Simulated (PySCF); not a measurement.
# hexylamine (C6H15N): runs on many settings, part 2 of 3

PySCF 2.14.0. Atoms count from 0. The steps go on from the part before.

## Step 4: Nuclear shieldings: PBE0/6-31++G**

The job: settings as JSON, then the geometry in Å.

```
{"job": {"kind": "nmr", "xc": "PBE0", "basis": "6-31++G**", "pop": true}, "charge": 0, "multiplicity": 1}
C     -3.509496     0.177524     0.288662
C     -2.191937     0.307154    -0.465752
C     -1.022414    -0.263434     0.332493
C      0.308186    -0.087741    -0.393548
C      1.473450    -0.689467     0.387407
C      2.817556    -0.373102    -0.266292
N      3.048162     1.063447    -0.274427
H     -3.461670     0.710861     1.235795
H     -4.330003     0.588208    -0.295133
H     -3.727337    -0.867604     0.497686
H     -2.267482    -0.218382    -1.420407
H     -1.998438     1.359924    -0.682976
H     -0.972694     0.238040     1.302141
H     -1.198138    -1.326146     0.519411
H      0.251990    -0.562254    -1.375755
H      0.507935     0.973236    -0.548625
H      1.472750    -0.290351     1.405216
H      1.357048    -1.773367     0.454180
H      3.612424    -0.933340     0.258083
H      2.804108    -0.707320    -1.307899
H      3.079084     1.415742     0.677252
H      3.936501     1.277757    -0.713722
```

Method: GIAO PBE0/6-31++G** NMR shielding, non-relativistic, gas phase.

Output:

```text
coarse grid: 16880 points
cycle   1  E = -292.0790977526  dE =  4.691e-01  |g| = 5.098e-01  |ddm| = 4.513e+00
cycle   2  E = -292.0558818769  dE =  2.322e-02  |g| = 6.088e-01  |ddm| = 5.417e+00
cycle   3  E = -292.1502140804  dE = -9.433e-02  |g| = 4.813e-02  |ddm| = 3.711e+00
cycle   4  E = -292.1505811436  dE = -3.671e-04  |g| = 2.628e-02  |ddm| = 1.378e-01
cycle   5  E = -292.1507372406  dE = -1.561e-04  |g| = 3.653e-03  |ddm| = 7.794e-02
cycle   6  E = -292.1507402661  dE = -3.026e-06  |g| = 8.135e-04  |ddm| = 1.929e-02
final grid: 158824 points
cycle   7  E = -292.0894011705  dE = -5.046e-05  |g| = 1.044e-02  |ddm| = 1.662e-01
cycle   8  E = -292.0893912225  dE =  9.948e-06  |g| = 1.230e-02  |ddm| = 6.767e-02
cycle   9  E = -292.0894301996  dE = -3.898e-05  |g| = 7.505e-04  |ddm| = 4.616e-02
cycle  10  E = -292.0894303146  dE = -1.150e-07  |g| = 2.517e-04  |ddm| = 3.309e-03
cycle  11  E = -292.0894303283  dE = -1.371e-08  |g| = 3.827e-05  |ddm| = 6.057e-04
cycle  12  E = -292.0894303286  dE = -3.489e-10  |g| = 1.157e-05  |ddm| = 3.201e-04
converged SCF energy = -292.0894303286

GIAO shielding tensors (ppm)
atom      isotropic    diamagn.    paramagn.     s11        s22        s33       span
  0 C      181.412     238.558     -57.145    169.753    175.059    199.425     29.671
  1 C      170.195     243.942     -73.747    157.447    168.070    185.069     27.622
  2 C      160.756     248.689     -87.932    140.886    156.263    185.120     44.234
  3 C      167.076     251.993     -84.917    144.530    172.456    184.243     39.713
  4 C      161.343     244.161     -82.818    149.070    156.887    178.073     29.002
  5 C      153.214     239.230     -86.016    138.826    152.613    168.202     29.376
  6 N      239.264     314.581     -75.317    202.008    254.407    261.377     59.369
  7 H       30.961      27.150       3.810     26.848     29.362     36.671      9.823
  8 H       30.654      27.983       2.671     25.871     28.047     38.043     12.172
  9 H       30.948      27.262       3.686     26.859     29.267     36.718      9.859
 10 H       30.386      29.997       0.389     25.356     30.723     35.080      9.724
 11 H       30.345      29.788       0.557     25.259     30.971     34.803      9.544
 12 H       30.626      32.849      -2.223     25.892     31.956     34.031      8.139
 13 H       30.446      33.127      -2.681     25.859     31.690     33.789      7.930
 14 H       30.744      33.935      -3.191     25.673     31.663     34.894      9.221
 15 H       29.167      31.289      -2.122     22.972     30.764     33.764     10.792
 16 H       30.664      30.682      -0.018     26.289     31.093     34.610      8.322
 17 H       30.189      30.396      -0.207     25.555     29.956     35.056      9.501
 18 H       28.370      29.377      -1.008     22.434     28.053     34.621     12.187
 19 H       29.192      30.088      -0.896     25.413     28.245     33.918      8.504
 20 H       31.756      29.780       1.976     25.187     30.214     39.867     14.680
 21 H       30.913      26.223       4.690     23.538     27.955     41.247     17.708
```

Wall time 24 s (1 thread of AMD EPYC 9R14, shared host); peak memory 0.93 GiB.

Key values: δ C5 45.3, C2 37.7, C4 37.1, C3 31.4, H18 3.07, H14 1.90 ppm (means over like atoms).

## Step 5: Indirect couplings: PBE0/STO-3G

Same as in step 4 but for these lines:

```diff
@@ -1,2 +1,2 @@
-{"job": {"kind": "nmr", "xc": "PBE0", "basis": "6-31++G**", "pop": true}, "charge": 0, "multiplicity": 1}
+{"job": {"kind": "j", "xc": "PBE0", "basis": "STO-3G"}, "charge": 0, "multiplicity": 1}
 C     -3.509496     0.177524     0.288662
```

Method: PBE0/STO-3G indirect spin-spin coupling, non-relativistic, gas phase.

Output:

```text
coarse grid: 16880 points
cycle   1  E = -288.5392254862  dE =  5.351e-01  |g| = 3.589e-01  |ddm| = 5.451e+00
cycle   2  E = -288.5591397956  dE = -1.991e-02  |g| = 2.669e-01  |ddm| = 8.238e-01
cycle   3  E = -288.5807413271  dE = -2.160e-02  |g| = 1.452e-02  |ddm| = 3.583e-01
cycle   4  E = -288.5807895063  dE = -4.818e-05  |g| = 7.411e-03  |ddm| = 2.686e-02
cycle   5  E = -288.5808061069  dE = -1.660e-05  |g| = 2.643e-04  |ddm| = 9.783e-03
cycle   6  E = -288.5808061291  dE = -2.222e-08  |g| = 1.195e-04  |ddm| = 6.027e-04
final grid: 158824 points
cycle   7  E = -288.5584865627  dE = -1.210e-05  |g| = 4.610e-03  |ddm| = 1.664e-02
cycle   8  E = -288.5584899846  dE = -3.422e-06  |g| = 3.291e-03  |ddm| = 1.086e-02
cycle   9  E = -288.5584934355  dE = -3.451e-06  |g| = 4.848e-05  |ddm| = 4.483e-03
cycle  10  E = -288.5584934361  dE = -5.928e-10  |g| = 2.576e-05  |ddm| = 1.012e-04
converged SCF energy = -288.5584934361

Indirect spin-spin couplings (Hz)
  i      j    bonds     total        FC       PSO       DSO        SD
  0 C    1 C    1     26.574    27.027    -0.627     0.174         -
  0 C    2 C    2     -1.283    -1.234    -0.058     0.008         -
  0 C    3 C    3      2.129     2.172     0.009    -0.052         -
  0 C    7 H    1    104.553   103.957    -0.112     0.708         -
  0 C    8 H    1    104.305   103.731    -0.105     0.679         -
  0 C    9 H    1    104.371   103.775    -0.112     0.708         -
  0 C   10 H    2     -4.585    -4.381    -0.001    -0.203         -
  0 C   11 H    2     -4.599    -4.394    -0.002    -0.203         -
  0 C   12 H    3      1.066     1.052    -0.024     0.038         -
  0 C   13 H    3      0.850     0.857    -0.020     0.014         -
  0 C   14 H    4     -0.369    -0.213     0.045    -0.201         -
  0 C   15 H    4     -0.354    -0.210     0.041    -0.185         -
  1 C    2 C    1     26.378    26.858    -0.695     0.216         -
  1 C    3 C    2     -0.987    -0.964    -0.052     0.029         -
  1 C    4 C    3      2.174     2.208     0.010    -0.044         -
  1 C    7 H    2     -4.656    -4.480     0.004    -0.180         -
  1 C    8 H    2     -4.176    -3.988     0.013    -0.200         -
  1 C    9 H    2     -4.679    -4.502     0.003    -0.180         -
  1 C   10 H    1    105.907   105.135    -0.182     0.954         -
  1 C   11 H    1    106.030   105.259    -0.185     0.956         -
  1 C   12 H    2     -4.520    -4.413    -0.021    -0.085         -
  1 C   13 H    2     -4.477    -4.365    -0.023    -0.089         -
  1 C   14 H    3      1.041     0.962    -0.024     0.103         -
  1 C   15 H    3      0.928     0.860    -0.025     0.093         -
  1 C   16 H    4     -0.343    -0.219     0.042    -0.166         -
  1 C   17 H    4     -0.339    -0.211     0.043    -0.171         -
  2 C    3 C    1     26.396    26.879    -0.712     0.228         -
  2 C    4 C    2     -1.023    -1.003    -0.053     0.033         -
  2 C    5 C    3      1.968     2.000     0.013    -0.045         -
  2 C    7 H    3      1.028     1.000    -0.017     0.045         -
  2 C    8 H    3      4.969     5.295     0.082    -0.408         -
  2 C    9 H    3      1.016     0.986    -0.016     0.046         -
  2 C   10 H    2     -4.456    -4.347    -0.023    -0.086         -
  2 C   11 H    2     -4.471    -4.365    -0.023    -0.083         -
  2 C   12 H    1    105.496   104.673    -0.211     1.034         -
  2 C   13 H    1    105.506   104.687    -0.210     1.029         -
  2 C   14 H    2     -4.358    -4.269    -0.030    -0.059         -
  2 C   15 H    2     -4.365    -4.279    -0.038    -0.048         -
  2 C   16 H    3      1.236     1.124    -0.032     0.145         -
  2 C   17 H    3      0.697     0.659    -0.021     0.060         -
  2 C   18 H    4      0.167     0.343     0.064    -0.240         -
  2 C   19 H    4     -0.357    -0.225     0.046    -0.179         -
  2 C   21 H    5     -0.184     0.039     0.051    -0.273         -
  3 C    4 C    1     26.875    27.356    -0.712     0.231         -
  3 C    5 C    2     -1.472    -1.462    -0.041     0.031         -
  3 C    6 N    3     -0.407    -0.406     0.006    -0.009     0.003
  3 C    7 H    4     -0.344    -0.213     0.041    -0.172         -
  3 C    8 H    4      0.202     0.384     0.061    -0.243         -
  3 C    9 H    4     -0.354    -0.215     0.043    -0.182         -
  3 C   10 H    3      0.869     0.802    -0.024     0.090         -
  3 C   11 H    3      1.054     0.962    -0.026     0.118         -
  3 C   12 H    2     -4.428    -4.345    -0.035    -0.048         -
  3 C   13 H    2     -4.505    -4.412    -0.037    -0.056         -
  3 C   14 H    1    105.578   104.732    -0.214     1.060         -
  3 C   15 H    1    107.149   106.289    -0.222     1.082         -
  3 C   16 H    2     -4.227    -4.150    -0.032    -0.045         -
  3 C   17 H    2     -4.481    -4.368    -0.040    -0.072         -
  3 C   18 H    3      3.751     4.050     0.086    -0.385         -
  3 C   19 H    3      1.341     1.228    -0.010     0.123         -
  3 C   21 H    4     -0.314    -0.026     0.045    -0.333         -
  4 C    5 C    1     26.913    27.402    -0.715     0.226         -
  4 C    6 N    2     -0.651    -0.692     0.031    -0.005     0.015
  4 C   10 H    4     -0.332    -0.214     0.043    -0.160         -
  4 C   11 H    4     -0.342    -0.219     0.043    -0.166         -
  4 C   12 H    3      0.962     0.887    -0.028     0.104         -
  4 C   13 H    3      1.026     0.931    -0.025     0.120         -
  4 C   14 H    2     -4.437    -4.350    -0.037    -0.050         -
  4 C   15 H    2     -4.556    -4.506    -0.030    -0.020         -
  4 C   16 H    1    105.142   104.300    -0.202     1.044         -
  4 C   17 H    1    105.888   105.090    -0.207     1.006         -
  4 C   18 H    2     -2.926    -2.805    -0.035    -0.086         -
  4 C   19 H    2     -4.715    -4.619    -0.019    -0.078         -
  4 C   20 H    3      0.463     0.420     0.001     0.042         -
  4 C   21 H    3      4.692     5.180     0.069    -0.557         -
  5 C    6 N    1     -3.706    -3.771     0.498    -0.087    -0.346
  5 C   12 H    4     -0.308    -0.191     0.045    -0.162         -
  5 C   13 H    4     -0.329    -0.207     0.052    -0.174         -
  5 C   14 H    3      0.800     0.745    -0.015     0.069         -
  5 C   15 H    3      1.373     1.297    -0.032     0.108         -
  5 C   16 H    2     -4.828    -4.752    -0.015    -0.060         -
  5 C   17 H    2     -3.366    -3.304     0.010    -0.072         -
  5 C   18 H    1    105.695   104.954    -0.243     0.984         -
  5 C   19 H    1    108.812   108.015    -0.221     1.018         -
  5 C   20 H    2     -3.156    -2.700    -0.125    -0.332         -
  5 C   21 H    2     -2.695    -2.203    -0.121    -0.370         -
  6 N   16 H    3     -0.587    -0.575    -0.016    -0.018     0.023
  6 N   17 H    3     -2.538    -2.710    -0.017     0.186     0.003
  6 N   18 H    2     -0.056    -0.281     0.087     0.111     0.028
  6 N   19 H    2     -1.027    -1.110    -0.013     0.065     0.030
  6 N   20 H    1    -29.728   -28.982    -0.381    -0.425     0.059
  6 N   21 H    1    -30.175   -29.450    -0.374    -0.408     0.057
  7 H    8 H    2    -14.185   -12.136     0.580    -2.629         -
  7 H    9 H    2    -14.089   -12.112     0.550    -2.526         -
  7 H   10 H    3      9.577    11.855     0.563    -2.841         -
  7 H   11 H    3      1.989     2.461     0.025    -0.497         -
  7 H   12 H    4      0.878    -0.191    -0.368     1.438         -
  7 H   13 H    4     -0.640    -0.190     0.058    -0.509         -
  7 H   14 H    5     -0.802    -0.002     0.254    -1.054         -
  7 H   15 H    5     -0.279     0.032     0.090    -0.401         -
  7 H   17 H    6     -0.347     0.001     0.119    -0.467         -
  7 H   18 H    7     -0.379    -0.004     0.129    -0.504         -
  7 H   19 H    7     -0.395    -0.001     0.139    -0.533         -
  7 H   21 H    8     -0.431     0.000     0.108    -0.540         -
  8 H    9 H    2    -14.201   -12.153     0.580    -2.628         -
  8 H   10 H    3      1.779     2.244     0.021    -0.485         -
  8 H   11 H    3      1.796     2.262     0.020    -0.487         -
  8 H   12 H    4     -1.650    -0.483     0.300    -1.468         -
  8 H   13 H    4     -1.655    -0.488     0.300    -1.467         -
  8 H   14 H    5     -0.621    -0.040     0.183    -0.764         -
  8 H   15 H    5     -0.602    -0.040     0.175    -0.737         -
  8 H   16 H    6     -0.536     0.000     0.171    -0.707         -
  8 H   17 H    6     -0.557    -0.009     0.172    -0.720         -
  8 H   18 H    7     -0.446     0.037     0.153    -0.636         -
  8 H   19 H    7     -0.366    -0.004     0.123    -0.485         -
  8 H   20 H    8     -0.324     0.001     0.105    -0.430         -
  8 H   21 H    8     -0.454     0.001     0.118    -0.573         -
  9 H   10 H    3      1.995     2.468     0.026    -0.500         -
  9 H   11 H    3      9.629    11.906     0.562    -2.839         -
  9 H   12 H    4     -0.564    -0.201     0.031    -0.395         -
  9 H   13 H    4      0.816    -0.175    -0.350     1.341         -
  9 H   14 H    5     -0.371     0.030     0.122    -0.523         -
  9 H   15 H    5     -0.778     0.002     0.248    -1.028         -
  9 H   16 H    6     -0.245     0.001     0.093    -0.339         -
  9 H   18 H    7     -0.362    -0.005     0.124    -0.482         -
  9 H   19 H    7     -0.293    -0.001     0.110    -0.402         -
  9 H   20 H    8     -0.307     0.000     0.109    -0.416         -
  9 H   21 H    8     -0.498     0.000     0.133    -0.631         -
 10 H   11 H    2    -13.892   -12.353     0.436    -1.975         -
 10 H   12 H    3      9.484    11.640     0.549    -2.706         -
 10 H   13 H    3      2.410     2.658    -0.037    -0.211         -
 10 H   14 H    4      0.992    -0.182    -0.403     1.577         -
 10 H   15 H    4     -0.506    -0.176     0.029    -0.359         -
 10 H   16 H    5     -0.764    -0.005     0.250    -1.009         -
 10 H   17 H    5     -0.268     0.030     0.090    -0.388         -
 10 H   18 H    6     -0.544    -0.011     0.178    -0.711         -
 10 H   20 H    7     -0.470    -0.000     0.145    -0.614         -
 10 H   21 H    7     -0.511    -0.001     0.125    -0.635         -
 11 H   12 H    3      1.896     2.218    -0.009    -0.313         -
 11 H   13 H    3      9.516    11.672     0.550    -2.706         -
 11 H   14 H    4     -0.381    -0.191    -0.016    -0.173         -
 11 H   15 H    4      1.056    -0.183    -0.421     1.659         -
 11 H   16 H    5     -0.337     0.029     0.118    -0.483         -
 11 H   17 H    5     -0.777     0.003     0.255    -1.035         -
 11 H   18 H    6     -0.588    -0.010     0.192    -0.770         -
 11 H   19 H    6     -0.235    -0.000     0.094    -0.328         -
 11 H   21 H    7     -0.398    -0.001     0.082    -0.480         -
 12 H   13 H    2    -13.532   -12.155     0.369    -1.746         -
 12 H   14 H    3      9.606    11.702     0.524    -2.621         -
 12 H   15 H    3      2.478     2.603    -0.080    -0.046         -
 12 H   16 H    4      1.125    -0.185    -0.440     1.749         -
 12 H   17 H    4     -0.604    -0.170     0.060    -0.493         -
 12 H   18 H    5     -0.623    -0.039     0.192    -0.777         -
 12 H   19 H    5     -0.784    -0.003     0.257    -1.038         -
 12 H   20 H    6      0.243    -0.001    -0.055     0.300         -
 12 H   21 H    6     -0.799     0.000     0.166    -0.966         -
 13 H   14 H    3      1.998     2.264    -0.031    -0.235         -
 13 H   15 H    3      9.603    11.668     0.517    -2.582         -
 13 H   16 H    4     -0.279    -0.202    -0.052    -0.025         -
 13 H   17 H    4      0.920    -0.153    -0.380     1.452         -
 13 H   18 H    5     -0.518     0.004     0.177    -0.700         -
 13 H   19 H    5     -0.376     0.038     0.139    -0.553         -
 13 H   20 H    6     -0.551    -0.004     0.179    -0.726         -
 13 H   21 H    6     -0.885     0.020     0.230    -1.136         -
 14 H   15 H    2    -13.749   -12.467     0.335    -1.617         -
 14 H   16 H    3      9.415    11.502     0.529    -2.616         -
 14 H   17 H    3      2.946     3.068    -0.080    -0.043         -
 14 H   18 H    4     -1.450    -0.430     0.286    -1.306         -
 14 H   19 H    4      0.968    -0.207    -0.387     1.562         -
 14 H   20 H    5     -1.124    -0.003     0.261    -1.381         -
 14 H   21 H    5     -0.858     0.058     0.170    -1.086         -
 15 H   16 H    3      1.565     1.837    -0.012    -0.260         -
 15 H   17 H    3      9.236    11.323     0.534    -2.621         -
 15 H   18 H    4     -1.657    -0.398     0.362    -1.621         -
 15 H   19 H    4     -0.313    -0.251    -0.041    -0.021         -
 15 H   20 H    5      0.352     0.001    -0.154     0.506         -
 15 H   21 H    5     -1.001    -0.013     0.088    -1.076         -
 16 H   17 H    2    -13.774   -12.346     0.405    -1.833         -
 16 H   18 H    3      1.301     1.659     0.011    -0.368         -
 16 H   19 H    3      9.205    11.359     0.555    -2.709         -
 16 H   20 H    4      1.388     0.050    -0.389     1.728         -
 16 H   21 H    4     -2.159    -0.499     0.302    -1.962         -
 17 H   18 H    3      1.840     1.902    -0.085     0.023         -
 17 H   19 H    3      1.214     1.578     0.027    -0.391         -
 17 H   20 H    4     -1.632    -0.371     0.332    -1.593         -
 18 H   19 H    2    -11.218    -9.691     0.428    -1.956         -
 18 H   20 H    3      0.766     1.503     0.067    -0.804         -
 18 H   21 H    3      0.558     1.307     0.067    -0.816         -
 19 H   20 H    3     10.148    13.166     0.588    -3.606         -
 19 H   21 H    3      0.372     0.899     0.074    -0.601         -
 20 H   21 H    2     -7.798    -5.156     1.448    -4.089         -
```

Run time: 5.1 s. Hardware: 1 thread of AMD EPYC 9R14, shared host.

The basis is not made for couplings: without tight functions at the nuclei these values are rough.

In short: J(C5,H18) 107.3 Hz, J(C3,H14) 106.4 Hz, J(C1,H10) 106.0 Hz (means over like pairs).

## Step 6: NMR shieldings: PBE0/ANO-RCC-VDZP

Same as in step 5 but for these lines:

```diff
@@ -1,2 +1,2 @@
-{"job": {"kind": "j", "xc": "PBE0", "basis": "STO-3G"}, "charge": 0, "multiplicity": 1}
+{"job": {"kind": "nmr", "xc": "PBE0", "basis": "ANO-RCC-VDZP", "pop": false}, "charge": 0, "multiplicity": 1}
 C     -3.509496     0.177524     0.288662
```

Method: GIAO PBE0/ANO-RCC-VDZP NMR shielding, non-relativistic, gas phase.

Output:

```text
coarse grid: 16880 points
cycle   1  E = -292.0896341915  dE =  4.799e-01  |g| = 5.225e-01  |ddm| = 6.050e+00
cycle   2  E = -292.0692506548  dE =  2.038e-02  |g| = 6.101e-01  |ddm| = 1.336e+00
cycle   3  E = -292.1621362985  dE = -9.289e-02  |g| = 4.205e-02  |ddm| = 7.361e-01
cycle   4  E = -292.1624084873  dE = -2.722e-04  |g| = 2.360e-02  |ddm| = 5.631e-02
cycle   5  E = -292.1625306422  dE = -1.222e-04  |g| = 4.216e-03  |ddm| = 2.472e-02
cycle   6  E = -292.1625346574  dE = -4.015e-06  |g| = 7.093e-04  |ddm| = 4.639e-03
final grid: 158824 points
cycle   7  E = -292.1542130663  dE = -6.271e-05  |g| = 9.612e-03  |ddm| = 5.676e-02
cycle   8  E = -292.1542057737  dE =  7.293e-06  |g| = 1.110e-02  |ddm| = 2.230e-02
cycle   9  E = -292.1542371010  dE = -3.133e-05  |g| = 6.017e-04  |ddm| = 1.262e-02
cycle  10  E = -292.1542371693  dE = -6.823e-08  |g| = 2.541e-04  |ddm| = 7.570e-04
cycle  11  E = -292.1542371830  dE = -1.368e-08  |g| = 4.526e-05  |ddm| = 2.547e-04
cycle  12  E = -292.1542371834  dE = -4.724e-10  |g| = 9.726e-06  |ddm| = 5.932e-05
converged SCF energy = -292.1542371834

GIAO shielding tensors (ppm)
atom      isotropic    diamagn.    paramagn.     s11        s22        s33       span
  0 C      174.030     236.027     -61.998    162.203    168.243    191.643     29.440
  1 C      161.774     241.001     -79.227    149.635    159.430    176.258     26.623
  2 C      151.759     242.647     -90.888    131.334    147.517    176.427     45.093
  3 C      158.696     243.645     -84.949    135.666    164.867    175.556     39.889
  4 C      152.840     242.146     -89.305    141.038    147.866    169.616     28.578
  5 C      144.781     235.850     -91.068    131.144    144.200    159.000     27.856
  6 N      231.645     301.702     -70.056    189.839    247.352    257.745     67.906
  7 H       30.959      28.727       2.232     26.987     29.344     36.547      9.559
  8 H       30.576      26.041       4.536     25.986     27.975     37.768     11.783
  9 H       30.941      28.252       2.689     26.982     29.254     36.587      9.606
 10 H       30.429      31.777      -1.347     25.519     30.756     35.012      9.493
 11 H       30.395      32.290      -1.895     25.411     31.026     34.748      9.337
 12 H       30.661      34.500      -3.840     25.973     32.026     33.982      8.009
 13 H       30.472      33.863      -3.391     25.891     31.765     33.760      7.869
 14 H       30.822      34.332      -3.510     25.821     31.741     34.905      9.084
 15 H       29.300      33.926      -4.626     23.196     30.917     33.788     10.592
 16 H       30.697      33.373      -2.676     26.352     31.063     34.677      8.324
 17 H       30.245      32.230      -1.986     25.771     29.970     34.993      9.222
 18 H       28.346      27.254       1.092     22.485     28.006     34.548     12.063
 19 H       29.341      29.932      -0.590     25.603     28.506     33.915      8.313
 20 H       31.943      30.920       1.022     25.150     30.388     40.290     15.140
 21 H       31.047      28.868       2.179     23.499     28.109     41.533     18.034
```

It took 38 s on 1 thread of AMD EPYC 9R14, shared host; peak memory 0.84 GiB.

In short: δ C5 45.6, C2 38.6, C4 37.5, C3 31.7, H18 2.92, H14 1.70 ppm (means over like atoms).

(Continued in part 3 of 3.)
